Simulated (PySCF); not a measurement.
**One shape, several levels: SiF3 (trifluorosilyl)**

We compute a comparison of 6 runs (UHF/STO-3G, UHF/3-21G, U-wB97X/aug-cc-pVDZ, UB3LYP/aug-cc-pVDZ, UCAM-B3LYP/aug-cc-pVDZ, UM06-2X/aug-cc-pVDZ) of SiF3 (trifluorosilyl). 

Program for the calculation: PySCF 2.14.0.

1 further run of the same task is left out (set aside as unsound or not needed). Runs told in other sessions of the task aren't counted.

### Step 1. The structure to begin with

The species is SiF3 (4 atoms), meant as a doublet with charge 0. As SMILES, `F[Si](F)F`. One bond was lengthened or shortened from a relaxed shape.

Bond lengths: F1–Si2 1.829 Å, Si2–F3 1.590 Å, Si2–F4 1.590 Å. Angles: F1–Si2–F3 104.5°, F1–Si2–F4 104.3°, F3–Si2–F4 104.5°.

### Step 2. The energy at UHF/STO-3G (run 1)

The input, job.py:

```python
from pyscf import gto, scf

system = gto.Mole()
system.atom = '''
F      0.954867    -0.621939     1.246561
Si    -0.325240     0.244050     0.268860
F     -0.962750    -0.889100    -0.646850
F      0.500100     1.154030    -0.741040
'''
system.basis = 'sto-3g'
system.max_memory = 1860
system.spin = 1
system.charge = 0
system.verbose = 3
system.build()

mf = scf.UHF(system)
mf.conv_tol = 1e-10
mf.kernel()
if not mf.converged:
    mf = mf.newton().run(mf.mo_coeff, mf.mo_occ)

etot = mf.e_tot
print('E(%s) = %.9f' % ('HF', etot))
```

On the command line:

```sh
$ OMP_NUM_THREADS=1 python job.py
```

Output:

```text
converged SCF energy = -579.705839989997  <S^2> = 0.78919722  2S+1 = 2.0388205
E(HF) = -579.705839990
```

Wall time 0.7 s (1 thread of Arm Neoverse V1, shared host); peak memory 0.099 GiB.

### Step 3. A single-point energy at UHF/3-21G (run 2)

The input, input.py:

```python
from pyscf import gto, scf

mol = gto.M(
    atom='''
F      1.804437    -1.175294     2.355659
Si    -0.614615     0.461188     0.508072
F     -1.819334    -1.680155    -1.222369
F      0.945052     2.180801    -1.400363
''',
    spin=1,
    verbose=3,
    unit='bohr',
    basis='3-21g',
    max_memory=1860,
    charge=0,
)

mf = scf.UHF(mol)
mf.conv_tol = 1e-10
mf.kernel()
if not mf.converged:
    mf = mf.newton().run(mf.mo_coeff, mf.mo_occ)

e_tot = mf.e_tot
print('E = %.10f Eh' % e_tot)
```

On the command line:

```sh
$ OMP_NUM_THREADS=1 python input.py
```

Output:

```text
converged SCF energy = -584.21609631777  <S^2> = 0.75616728  2S+1 = 2.0061578
E = -584.2160963178 Eh
```

Wall time 0.72 s (1 thread of Arm Neoverse V1, shared host); peak memory 0.1 GiB.

### Step 4. A single-point energy at U-wB97X/aug-cc-pVDZ (run 3)

The input, input.py:

```python
from pyscf import gto, dft

system = gto.M(
    atom='''
F    0.954867  -0.621939   1.246561
Si  -0.325240   0.244050   0.268860
F   -0.962750  -0.889100  -0.646850
F    0.500100   1.154030  -0.741040
''',
    basis='aug-cc-pvdz',
    max_memory=1860,
    verbose=4,
    spin=1,
)

mf = dft.UKS(system, xc='wb97x')
mf.grids.level = 5
mf.conv_tol = 1e-10
mf.kernel()
if not mf.converged:
    mf = mf.newton().run(mf.mo_coeff, mf.mo_occ)

etot = mf.e_tot
print(f'total energy: {etot:.8f} hartree')
```

On the command line:

```sh
$ OMP_NUM_THREADS=1 python input.py
```

Output:

```text
PySCF version 2.14.0

[... 52 lines left out ...]
WARN: HOMO -0.237141946855223 >= LUMO -0.237141946855225
[... 50 lines left out ...]
converged SCF energy = -589.088600736367  <S^2> = 0.75193993  2S+1 = 2.001939
total energy: -589.08860074 hartree
```

It took 38 s on 1 thread of Arm Neoverse V1, shared host; peak memory 0.49 GiB.

Runs 4 to 5 aren't shown in full; the table further down has their settings and results.

### Step 5. A single-point energy at UM06-2X/aug-cc-pVDZ (run 6)

The input, run.py:

```python
from pyscf import gto, dft

mol = gto.Mole()
mol.atom = [
    ('F', (0.954867, -0.621939, 1.246561)),
    ('Si', (-0.325240, 0.244050, 0.268860)),
    ('F', (-0.962750, -0.889100, -0.646850)),
    ('F', (0.500100, 1.154030, -0.741040)),
]
mol.spin = 1
mol.verbose = 4
mol.basis = 'aug-cc-pvdz'
mol.max_memory = 1860
mol.build()

calc0 = dft.UKS(mol, xc='m06-2x')
calc0.conv_tol = 1e-10
calc0.grids.level = 5
calc0.kernel()
if not calc0.converged:
    calc0 = calc0.newton().run(calc0.mo_coeff, calc0.mo_occ)

e_tot = calc0.e_tot
print(f'total energy: {e_tot:.8f} hartree')
```

On the command line:

```sh
$ OMP_NUM_THREADS=1 python run.py
```

Output:

```text
PySCF version 2.14.0

[... 54 lines left out ...]
WARN: HOMO -0.229036857895998 >= LUMO -0.229036857895997
[... 50 lines left out ...]
converged SCF energy = -589.04808718332  <S^2> = 0.75217396  2S+1 = 2.0021728
total energy: -589.04808718 hartree
```

Run time: 63 s. Hardware: 1 thread of Arm Neoverse V1, shared host; peak memory 0.54 GiB.

### Step 6. All runs side by side

```tsv
run	level	integration grid	energy (Eh)	dipole moment (D)	HOMO energy (eV)	LUMO energy (eV)	wall time
1	UHF/STO-3G	–	-579.705840	2.00	-7.61	4.51	0.7 s
2	UHF/3-21G	–	-584.216096	3.47	-12.07	-0.83	0.72 s
3	U-wB97X/aug-cc-pVDZ	5	-589.088601	2.45	-11.21	-3.41	38 s
4	UB3LYP/aug-cc-pVDZ	5	-589.179504	2.44	-8.63	-5.13	29 s
5	UCAM-B3LYP/aug-cc-pVDZ	5	-589.104130	2.51	-10.28	-3.84	38 s
6	UM06-2X/aug-cc-pVDZ	5	-589.048087	2.59	-9.98	-4.89	63 s
```

### Step 7. What came out

```
                                 quantity          value
                      run 6: total energy  -589.04809 Eh
                     run 6: dipole moment         2.59 D
run 6: HOMO energy (highest over α and β)       -9.98 eV
 run 6: LUMO energy (lowest over α and β)       -4.89 eV
                              run 6: ⟨S²⟩          0.752
```

In words: The dipole moment (its size) runs from 2.00 D (UHF/STO-3G) to 3.47 D (UHF/3-21G). Totals of different functionals can't be ranked against each other. In run 1 the basis is minimal, so the values are rough. All runs together took 2.8 min, the longest 63 s.
